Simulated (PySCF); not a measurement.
# CH₆Ge: NMR shieldings, spin-spin couplings, relativistic core levels, part 2 of 2

PySCF 2.14.0. Atoms count from 0.

### 8 NMR shieldings: PBE/pcJ-1 Ge:dyall-v2z, spin-free

The job: settings as JSON, then the geometry in Å.

```
{"job": {"kind": "hnmr", "xc": "PBE", "basis": {"default": "pcJ-1", "Ge": "dyall-v2z"}, "rel": "sf"}, "charge": 0, "multiplicity": 1}
C     -0.720613     0.076182     0.009683
Ge     1.226947     0.192893    -0.066033
H     -1.152288     0.220493    -0.991160
H     -1.125618     0.848485     0.679240
H     -1.031366    -0.909395     0.385011
H      1.833727    -0.013255     1.336006
H      1.793538    -0.887506    -1.008395
H      1.663495     1.575817    -0.588653
```

With the program's defaults for keys left out, this is: PBE/pcJ-1 Ge:dyall-v2z GIAO NMR shielding, spin-free X2C, Gaussian nuclei, gas phase.

The log of the run:

```text
spin-free SCF
coarse grid: 27432 points
cycle   1  E = -2140.1496785397  dE = -1.947e-01  |g| = 6.698e-01  |ddm| = 1.952e+00
cycle   2  E = -2140.0407696013  dE =  1.089e-01  |g| = 1.115e+00  |ddm| = 9.094e-01
cycle   3  E = -2140.2066471278  dE = -1.659e-01  |g| = 3.651e-02  |ddm| = 6.237e-01
cycle   4  E = -2140.2068792369  dE = -2.321e-04  |g| = 2.768e-02  |ddm| = 6.967e-02
cycle   5  E = -2140.2070823966  dE = -2.032e-04  |g| = 1.044e-02  |ddm| = 3.106e-02
cycle   6  E = -2140.2071053953  dE = -2.300e-05  |g| = 1.860e-03  |ddm| = 7.057e-03
cycle   7  E = -2140.2071057941  dE = -3.988e-07  |g| = 9.495e-05  |ddm| = 1.164e-03
final grid: 56480 points
cycle   8  E = -2140.2072587357  dE = -1.132e-07  |g| = 8.590e-04  |ddm| = 6.681e-04
cycle   9  E = -2140.2072587283  dE =  7.351e-09  |g| = 2.653e-04  |ddm| = 2.908e-04
cycle  10  E = -2140.2072587175  dE =  1.087e-08  |g| = 3.821e-04  |ddm| = 3.944e-04
cycle  11  E = -2140.2072587403  dE = -2.284e-08  |g| = 1.550e-05  |ddm| = 2.157e-04
cycle  12  E = -2140.2072587404  dE = -6.548e-11  |g| = 6.974e-06  |ddm| = 2.050e-05
converged SCF energy = -2140.2072587404
check of the scalar solution
cycle   1  E = -2140.2072587403  dE = -2.140e+03  |FDS-SDF| = 6.974e-06
cycle   2  E = -2140.2072587403  dE =  1.819e-11  |FDS-SDF| = 1.237e-05
converged, E = -2140.2072587403

Field gradients (au) and densities at the nuclei (bohr^-3)
atom        Vxx        Vyy        Vzz        centre      nuclear mean
  0 C     -0.0128    -0.0128     0.0255        126.030        126.028
  1 Ge     0.0058     0.0065    -0.0123      29278.473      29249.002
  2 H     -0.1438    -0.1463     0.2901          0.473          0.473
  3 H     -0.1439    -0.1463     0.2901          0.473          0.473
  4 H     -0.1439    -0.1463     0.2901          0.473          0.473
  5 H     -0.0665    -0.0676     0.1341          0.416          0.416
  6 H     -0.0665    -0.0677     0.1341          0.416          0.416
  7 H     -0.0665    -0.0677     0.1341          0.416          0.416
without picture change
  1 Ge                          -0.0122                     45069.529

Core orbital energies (eV)
atom   shell        mean    spread
  1 Ge 1s       -10948.247   0.000
  1 Ge 2s        -1369.420   0.000
  1 Ge 3s         -167.377   0.000
  1 Ge 4s          -14.609   0.000
  1 Ge 2p        -1196.543   0.006
  1 Ge 3p         -114.571   0.011
  1 Ge 3d          -28.404   0.086

Shielding tensors (ppm)
atom      isotropic    diamagn.    paramagn.     s11        s22        s33       span
  0 C       186.19      249.41      -63.22     185.23     185.24     188.09       2.86
  1 Ge     1526.23     2767.45    -1241.22    1472.24    1472.57    1633.88     161.64
  2 H        30.91       29.51        1.39      25.91      28.17      38.64      12.73
  3 H        30.91       29.48        1.42      25.91      28.17      38.64      12.73
  4 H        30.91       29.63        1.28      25.91      28.17      38.64      12.73
  5 H        27.14       27.83       -0.69      21.22      22.23      37.99      16.77
  6 H        27.14       27.85       -0.70      21.21      22.23      37.99      16.78
  7 H        27.14       27.78       -0.63      21.22      22.23      37.99      16.78
```

It took 7 s on 1 thread of Arm Neoverse V2, shared host; peak memory 0.85 GiB.

### 9 NMR shieldings: PBE/pcJ-1 Ge:dyall-v2z, spin-free

Settings changed since step 8:

```diff
@@ -1,2 +1,2 @@
-{"job": {"kind": "hnmr", "xc": "PBE", "basis": {"default": "pcJ-1", "Ge": "dyall-v2z"}, "rel": "sf"}, "charge": 0, "multiplicity": 1}
+{"job": {"kind": "hnmr", "xc": "PBE", "basis": {"default": "pcJ-1", "Ge": "dyall-v2z"}, "rel": "sf", "two": true}, "charge": 0, "multiplicity": 1}
 C     -0.720613     0.076182     0.009683
```

Method: PBE/pcJ-1 Ge:dyall-v2z GIAO NMR shielding, X2C without spin-orbit coupling but with the spin-dependent field terms, Gaussian nuclei, gas phase.

The log of the run:

```text
spin-free SCF
coarse grid: 27432 points
cycle   1  E = -2140.1496785397  dE = -1.947e-01  |g| = 6.698e-01  |ddm| = 1.952e+00
cycle   2  E = -2140.0407696013  dE =  1.089e-01  |g| = 1.115e+00  |ddm| = 9.094e-01
cycle   3  E = -2140.2066471278  dE = -1.659e-01  |g| = 3.651e-02  |ddm| = 6.237e-01
cycle   4  E = -2140.2068792369  dE = -2.321e-04  |g| = 2.768e-02  |ddm| = 6.967e-02
cycle   5  E = -2140.2070823966  dE = -2.032e-04  |g| = 1.044e-02  |ddm| = 3.106e-02
cycle   6  E = -2140.2071053953  dE = -2.300e-05  |g| = 1.860e-03  |ddm| = 7.057e-03
cycle   7  E = -2140.2071057941  dE = -3.988e-07  |g| = 9.495e-05  |ddm| = 1.164e-03
final grid: 56480 points
cycle   8  E = -2140.2072587357  dE = -1.132e-07  |g| = 8.590e-04  |ddm| = 6.681e-04
cycle   9  E = -2140.2072587283  dE =  7.351e-09  |g| = 2.653e-04  |ddm| = 2.908e-04
cycle  10  E = -2140.2072587175  dE =  1.087e-08  |g| = 3.821e-04  |ddm| = 3.944e-04
cycle  11  E = -2140.2072587403  dE = -2.284e-08  |g| = 1.550e-05  |ddm| = 2.157e-04
cycle  12  E = -2140.2072587404  dE = -6.548e-11  |g| = 6.974e-06  |ddm| = 2.050e-05
converged SCF energy = -2140.2072587404
two-component SCF
cycle   1  E = -2140.2072587404  dE = -2.140e+03  |FDS-SDF| = 6.974e-06
cycle   2  E = -2140.2072587404  dE =  1.182e-11  |FDS-SDF| = 1.237e-05
converged, E = -2140.2072587404

Field gradients (au) and densities at the nuclei (bohr^-3)
atom        Vxx        Vyy        Vzz        centre      nuclear mean
  0 C     -0.0128    -0.0128     0.0255        126.030        126.028
  1 Ge     0.0058     0.0065    -0.0123      29278.473      29249.002
  2 H     -0.1438    -0.1463     0.2901          0.473          0.473
  3 H     -0.1439    -0.1463     0.2901          0.473          0.473
  4 H     -0.1439    -0.1463     0.2901          0.473          0.473
  5 H     -0.0665    -0.0676     0.1341          0.416          0.416
  6 H     -0.0665    -0.0677     0.1341          0.416          0.416
  7 H     -0.0665    -0.0677     0.1341          0.416          0.416
without picture change
  1 Ge                          -0.0122                     45069.529

Core orbital energies (eV)
atom   shell        mean    spread
  1 Ge 1s       -10948.247   0.000
  1 Ge 2s        -1369.420   0.000
  1 Ge 3s         -167.377   0.000
  1 Ge 4s          -14.609   0.000
  1 Ge 2p1/2     -1196.545   0.000
  1 Ge 2p3/2     -1196.542   0.006
  1 Ge 3p1/2      -114.575   0.000
  1 Ge 3p3/2      -114.569   0.011
  1 Ge 3d3/2       -28.440   0.000
  1 Ge 3d5/2       -28.379   0.075

Shielding tensors (ppm)
atom      isotropic    diamagn.    paramagn.     s11        s22        s33       span
  0 C       187.43      248.52      -61.09     186.46     186.47     189.37       2.91
  1 Ge     1723.52     2648.75     -925.23    1669.42    1669.75    1831.39     161.98
  2 H        30.90       29.51        1.39      25.90      28.17      38.64      12.73
  3 H        30.90       29.48        1.42      25.90      28.17      38.64      12.73
  4 H        30.90       29.62        1.28      25.91      28.17      38.64      12.73
  5 H        27.15       27.83       -0.68      21.22      22.24      37.99      16.77
  6 H        27.15       27.85       -0.69      21.22      22.24      37.99      16.77
  7 H        27.15       27.77       -0.62      21.22      22.24      37.99      16.77
```

Run time: 14 s. Hardware: 1 thread of Arm Neoverse V2, shared host; peak memory 0.85 GiB.

### 10 Spin-spin couplings: PBE/pcJ-1 Ge:dyall-v2z, spin-free

Settings changed since step 9:

```diff
@@ -1,2 +1,2 @@
-{"job": {"kind": "hnmr", "xc": "PBE", "basis": {"default": "pcJ-1", "Ge": "dyall-v2z"}, "rel": "sf", "two": true}, "charge": 0, "multiplicity": 1}
+{"job": {"kind": "hj", "xc": "PBE", "basis": {"default": "pcJ-1", "Ge": "dyall-v2z"}, "rel": "sf", "atoms": [1]}, "charge": 0, "multiplicity": 1}
 C     -0.720613     0.076182     0.009683
```

Method: PBE/pcJ-1 Ge:dyall-v2z indirect spin-spin coupling, X2C without spin-orbit coupling, Gaussian nuclei, gas phase.

The log of the run:

```text
spin-free SCF
coarse grid: 27432 points
cycle   1  E = -2140.1496785397  dE = -1.947e-01  |g| = 6.698e-01  |ddm| = 1.952e+00
cycle   2  E = -2140.0407696013  dE =  1.089e-01  |g| = 1.115e+00  |ddm| = 9.094e-01
cycle   3  E = -2140.2066471278  dE = -1.659e-01  |g| = 3.651e-02  |ddm| = 6.237e-01
cycle   4  E = -2140.2068792369  dE = -2.321e-04  |g| = 2.768e-02  |ddm| = 6.967e-02
cycle   5  E = -2140.2070823966  dE = -2.032e-04  |g| = 1.044e-02  |ddm| = 3.106e-02
cycle   6  E = -2140.2071053953  dE = -2.300e-05  |g| = 1.860e-03  |ddm| = 7.057e-03
cycle   7  E = -2140.2071057941  dE = -3.988e-07  |g| = 9.495e-05  |ddm| = 1.164e-03
final grid: 56480 points
cycle   8  E = -2140.2072587357  dE = -1.132e-07  |g| = 8.590e-04  |ddm| = 6.681e-04
cycle   9  E = -2140.2072587283  dE =  7.351e-09  |g| = 2.653e-04  |ddm| = 2.908e-04
cycle  10  E = -2140.2072587175  dE =  1.087e-08  |g| = 3.821e-04  |ddm| = 3.944e-04
cycle  11  E = -2140.2072587403  dE = -2.284e-08  |g| = 1.550e-05  |ddm| = 2.157e-04
cycle  12  E = -2140.2072587404  dE = -6.548e-11  |g| = 6.974e-06  |ddm| = 2.050e-05
converged SCF energy = -2140.2072587404
two-component SCF
cycle   1  E = -2140.2072587404  dE = -2.140e+03  |FDS-SDF| = 6.974e-06
cycle   2  E = -2140.2072587404  dE =  1.182e-11  |FDS-SDF| = 1.237e-05
converged, E = -2140.2072587404

Indirect spin-spin couplings
  i        j     bonds      J/Hz   K/1e19 T2/J   anisotropy/Hz
  1  73Ge   0  13C    1      -12.35      116.81       -27.6
  1  73Ge   2   1H    2        1.86       -4.42        -3.0
  1  73Ge   3   1H    2        1.85       -4.41        -3.0
  1  73Ge   4   1H    2        1.86       -4.42        -3.0
  1  73Ge   5   1H    1      -85.40      203.20       -14.4
  1  73Ge   6   1H    1      -85.40      203.20       -14.4
  1  73Ge   7   1H    1      -85.40      203.20       -14.4
```

Wall time 11 s (1 thread of Arm Neoverse V2, shared host); peak memory 0.59 GiB.

### 11 Relativistic core levels: PBE/pcJ-1 Ge:dyall-v2z, spin-free

Settings changed since step 10:

```diff
@@ -1,2 +1,2 @@
-{"job": {"kind": "hj", "xc": "PBE", "basis": {"default": "pcJ-1", "Ge": "dyall-v2z"}, "rel": "sf", "atoms": [1]}, "charge": 0, "multiplicity": 1}
+{"job": {"kind": "hxps", "xc": "PBE", "basis": {"default": "pcJ-1", "Ge": "dyall-v2z"}, "rel": "sf", "holes": [[1, "3d"]]}, "charge": 0, "multiplicity": 1}
 C     -0.720613     0.076182     0.009683
```

With the program's defaults for keys left out, this is: PBE/pcJ-1 Ge:dyall-v2z core ionisation, delta-SCF with one localised hole, spin-free X2C, Gaussian nuclei, gas phase.

The log of the run:

```text
spin-free SCF
coarse grid: 27432 points
cycle   1  E = -2140.1496785397  dE = -1.947e-01  |g| = 6.698e-01  |ddm| = 1.952e+00
cycle   2  E = -2140.0407696013  dE =  1.089e-01  |g| = 1.115e+00  |ddm| = 9.094e-01
cycle   3  E = -2140.2066471278  dE = -1.659e-01  |g| = 3.651e-02  |ddm| = 6.237e-01
cycle   4  E = -2140.2068792369  dE = -2.321e-04  |g| = 2.768e-02  |ddm| = 6.967e-02
cycle   5  E = -2140.2070823966  dE = -2.032e-04  |g| = 1.044e-02  |ddm| = 3.106e-02
cycle   6  E = -2140.2071053953  dE = -2.300e-05  |g| = 1.860e-03  |ddm| = 7.057e-03
cycle   7  E = -2140.2071057941  dE = -3.988e-07  |g| = 9.495e-05  |ddm| = 1.164e-03
final grid: 56480 points
cycle   8  E = -2140.2072587357  dE = -1.132e-07  |g| = 8.590e-04  |ddm| = 6.681e-04
cycle   9  E = -2140.2072587283  dE =  7.351e-09  |g| = 2.653e-04  |ddm| = 2.908e-04
cycle  10  E = -2140.2072587175  dE =  1.087e-08  |g| = 3.821e-04  |ddm| = 3.944e-04
cycle  11  E = -2140.2072587403  dE = -2.284e-08  |g| = 1.550e-05  |ddm| = 2.157e-04
cycle  12  E = -2140.2072587404  dE = -6.548e-11  |g| = 6.974e-06  |ddm| = 2.050e-05
converged SCF energy = -2140.2072587404
two-component SCF
cycle   1  E = -2140.2072587404  dE = -2.140e+03  |FDS-SDF| = 6.974e-06
cycle   2  E = -2140.2072587404  dE =  1.182e-11  |FDS-SDF| = 1.237e-05
converged, E = -2140.2072587404

Field gradients (au) and densities at the nuclei (bohr^-3)
atom        Vxx        Vyy        Vzz        centre      nuclear mean
  0 C     -0.0128    -0.0128     0.0255        126.030        126.028
  1 Ge     0.0058     0.0065    -0.0123      29278.473      29249.002
  2 H     -0.1438    -0.1463     0.2901          0.473          0.473
  3 H     -0.1439    -0.1463     0.2901          0.473          0.473
  4 H     -0.1439    -0.1463     0.2901          0.473          0.473
  5 H     -0.0665    -0.0676     0.1341          0.416          0.416
  6 H     -0.0665    -0.0677     0.1341          0.416          0.416
  7 H     -0.0665    -0.0677     0.1341          0.416          0.416
without picture change
  1 Ge                          -0.0122                     45069.529

Core orbital energies (eV)
atom   shell        mean    spread
  1 Ge 1s       -10948.247   0.000
  1 Ge 2s        -1369.420   0.000
  1 Ge 3s         -167.377   0.000
  1 Ge 4s          -14.609   0.000
  1 Ge 2p1/2     -1196.545   0.000
  1 Ge 2p3/2     -1196.542   0.006
  1 Ge 3p1/2      -114.575   0.000
  1 Ge 3p3/2      -114.569   0.011
  1 Ge 3d3/2       -28.440   0.000
  1 Ge 3d5/2       -28.379   0.075

hole in 3d5/2 of atom 1
cycle   1  E = -2138.5782401360  dE = -2.139e+03  |FDS-SDF| = 1.828e+00
cycle   2  E = -2138.3277060896  dE =  2.505e-01  |FDS-SDF| = 2.825e+00
cycle   3  E = -2138.8706938873  dE = -5.430e-01  |FDS-SDF| = 1.820e-01
cycle   4  E = -2138.8724663872  dE = -1.772e-03  |FDS-SDF| = 9.250e-02
cycle   5  E = -2138.8746509826  dE = -2.185e-03  |FDS-SDF| = 1.438e-02
cycle   6  E = -2138.8747051538  dE = -5.417e-05  |FDS-SDF| = 2.545e-03
cycle   7  E = -2138.8747068437  dE = -1.690e-06  |FDS-SDF| = 2.395e-04
cycle   8  E = -2138.8747068575  dE = -1.383e-08  |FDS-SDF| = 1.017e-04
converged, E = -2138.8747068575

Core binding energies (eV)
atom   line    delta-SCF   -orbital   splitting
  1 Ge 3d         36.235      28.40         -
```

It took 8.6 s on 1 thread of Arm Neoverse V2, shared host; peak memory 0.59 GiB.

### 12 Relativistic core levels: PBE/pcJ-1 Ge:dyall-v2z, non-relativistic

Settings changed since step 11:

```diff
@@ -1,2 +1,2 @@
-{"job": {"kind": "hxps", "xc": "PBE", "basis": {"default": "pcJ-1", "Ge": "dyall-v2z"}, "rel": "sf", "holes": [[1, "3d"]]}, "charge": 0, "multiplicity": 1}
+{"job": {"kind": "hxps", "xc": "PBE", "basis": {"default": "pcJ-1", "Ge": "dyall-v2z"}, "rel": "nr", "holes": [[1, "3d"]]}, "charge": 0, "multiplicity": 1}
 C     -0.720613     0.076182     0.009683
```

Level: PBE/pcJ-1 Ge:dyall-v2z core ionisation, delta-SCF with one localised hole, non-relativistic, Gaussian nuclei, gas phase.

The log of the run:

```text
non-relativistic SCF
coarse grid: 27432 points
cycle   1  E = -2118.2418202290  dE = -1.299e+01  |g| = 2.208e+00  |ddm| = 1.996e+00
cycle   2  E = -2118.0653220392  dE =  1.765e-01  |g| = 1.991e+00  |ddm| = 1.030e+00
cycle   3  E = -2118.2922056337  dE = -2.269e-01  |g| = 7.942e-01  |ddm| = 9.760e-01
cycle   4  E = -2118.3472708580  dE = -5.507e-02  |g| = 7.511e-02  |ddm| = 3.608e-01
cycle   5  E = -2118.3483653346  dE = -1.094e-03  |g| = 3.917e-02  |ddm| = 8.411e-02
cycle   6  E = -2118.3487162813  dE = -3.509e-04  |g| = 5.018e-03  |ddm| = 2.878e-02
cycle   7  E = -2118.3487205453  dE = -4.264e-06  |g| = 7.394e-04  |ddm| = 5.315e-03
final grid: 56480 points
cycle   8  E = -2118.3487195875  dE =  3.184e-08  |g| = 1.067e-03  |ddm| = 2.067e-03
cycle   9  E = -2118.3487193823  dE =  2.052e-07  |g| = 2.027e-03  |ddm| = 2.225e-03
cycle  10  E = -2118.3487198120  dE = -4.297e-07  |g| = 2.052e-04  |ddm| = 9.436e-04
cycle  11  E = -2118.3487198262  dE = -1.417e-08  |g| = 1.369e-05  |ddm| = 2.727e-04
cycle  12  E = -2118.3487198262  dE = -3.956e-11  |g| = 7.532e-06  |ddm| = 1.695e-05
converged SCF energy = -2118.3487198262
two-component SCF
cycle   1  E = -2118.3487198262  dE = -2.118e+03  |FDS-SDF| = 7.532e-06
cycle   2  E = -2118.3487198262  dE = -6.366e-12  |FDS-SDF| = 1.330e-05
converged, E = -2118.3487198262

Field gradients (au) and densities at the nuclei (bohr^-3)
atom        Vxx        Vyy        Vzz        centre      nuclear mean
  0 C     -0.0077    -0.0077     0.0154        125.448        125.445
  1 Ge     0.0058     0.0066    -0.0124      22244.723      22230.869
  2 H     -0.1439    -0.1465     0.2904          0.473          0.473
  3 H     -0.1439    -0.1466     0.2905          0.473          0.473
  4 H     -0.1439    -0.1466     0.2904          0.473          0.473
  5 H     -0.0682    -0.0693     0.1375          0.418          0.418
  6 H     -0.0682    -0.0693     0.1375          0.418          0.418
  7 H     -0.0682    -0.0693     0.1375          0.418          0.418

Core orbital energies (eV)
atom   shell        mean    spread
  1 Ge 1s       -10801.736   0.000
  1 Ge 2s        -1335.899   0.000
  1 Ge 3s         -161.919   0.000
  1 Ge 4s          -14.410   0.000
  1 Ge 2p1/2     -1189.176   0.000
  1 Ge 2p3/2     -1189.173   0.006
  1 Ge 3p1/2      -113.357   0.000
  1 Ge 3p3/2      -113.352   0.011
  1 Ge 3d3/2       -29.228   0.000
  1 Ge 3d5/2       -29.169   0.070

hole in 3d5/2 of atom 1
cycle   1  E = -2116.6877082072  dE = -2.117e+03  |FDS-SDF| = 1.833e+00
cycle   2  E = -2116.4481964201  dE =  2.395e-01  |FDS-SDF| = 2.798e+00
cycle   3  E = -2116.9803461589  dE = -5.321e-01  |FDS-SDF| = 1.776e-01
cycle   4  E = -2116.9818588657  dE = -1.513e-03  |FDS-SDF| = 9.414e-02
cycle   5  E = -2116.9841262157  dE = -2.267e-03  |FDS-SDF| = 1.361e-02
cycle   6  E = -2116.9841743422  dE = -4.813e-05  |FDS-SDF| = 2.612e-03
cycle   7  E = -2116.9841761011  dE = -1.759e-06  |FDS-SDF| = 2.761e-04
cycle   8  E = -2116.9841761209  dE = -1.981e-08  |FDS-SDF| = 1.085e-04
converged, E = -2116.9841761209

Core binding energies (eV)
atom   line    delta-SCF   -orbital   splitting
  1 Ge 3d         37.108      29.19         -
```

Run time: 7.3 s. Hardware: 1 thread of Arm Neoverse V2, shared host; peak memory 0.59 GiB.

### 13 Shieldings side by side

```csv
run,Ge1,C0,H7,H5,H6,H2,H3,time
"step 3, PBE/pcJ-1 Ge:dyall-v2z, spin–orbit",1715.5,189.0,27.4,27.4,27.4,30.8,30.8,16 s
"step 6, PBE/pcJ-1 Ge:dyall-v2z, non-relativistic",1525.4,188.4,27.3,27.3,27.3,31.0,31.0,5.4 s
"step 8, PBE/pcJ-1 Ge:dyall-v2z, spin-free",1526.2,186.2,27.1,27.1,27.1,30.9,30.9,7 s
"step 9, PBE/pcJ-1 Ge:dyall-v2z, spin-free with spin-dependent field terms",1723.5,187.4,27.2,27.2,27.2,30.9,30.9,14 s
```

### 14 Results

What follows sums up all 2 parts.

| quantity | value |
| --- | --- |
| point group | C3v |
| rotational constants (main isotopes) | 53.09, 8.59, 8.59 GHz |
| energy from spin-orbit coupling (step 3, PBE/pcJ-1 Ge:dyall-v2z, spin–orbit) | -0.0431 Eh |
| shieldings (step 3, PBE/pcJ-1 Ge:dyall-v2z, spin–orbit) | C0 189.0, Ge1 1715.5 ppm |
| energy from spin-orbit coupling (step 4, PBE/pcJ-1 Ge:dyall-v2z, spin–orbit) | -0.0431 Eh |
| largest reduced coupling (step 4, PBE/pcJ-1 Ge:dyall-v2z, spin–orbit) | Ge1–H5: J = -84.7 Hz, K = 202·10¹⁹ T²/J |
| shieldings (step 6, PBE/pcJ-1 Ge:dyall-v2z, non-relativistic) | C0 188.4, Ge1 1525.4 ppm |
| largest reduced coupling (step 7, PBE/pcJ-1 Ge:dyall-v2z, non-relativistic) | Ge1–H5: J = -77.4 Hz, K = 184·10¹⁹ T²/J |
| shieldings (step 8, PBE/pcJ-1 Ge:dyall-v2z, spin-free) | C0 186.2, Ge1 1526.2 ppm |
| shieldings (step 9, PBE/pcJ-1 Ge:dyall-v2z, spin-free with spin-dependent field terms) | C0 187.4, Ge1 1723.5 ppm |
| largest reduced coupling (step 10, PBE/pcJ-1 Ge:dyall-v2z, spin-free) | Ge1–H5: J = -85.4 Hz, K = 203·10¹⁹ T²/J |
| Ge1 3d binding energy (step 11, PBE/pcJ-1 Ge:dyall-v2z, spin-free) | 36.2 eV |
| Ge1 3d binding energy (step 12, PBE/pcJ-1 Ge:dyall-v2z, non-relativistic) | 37.1 eV |
| runs | 1 failed, 0 ended on unsound input |

What this shows: Over 3 steps the energy fell by 0.075 eV; of the close pairs, Ge1–H7 changed most, 1.494 to 1.541 Å. No frequency check was run at this level, so the end point may be a saddle. In step 3, Ge1 has the widest tensor, 163 ppm. Ge1 moves most between the runs, by 198 ppm; the labels say what changes from run to run.
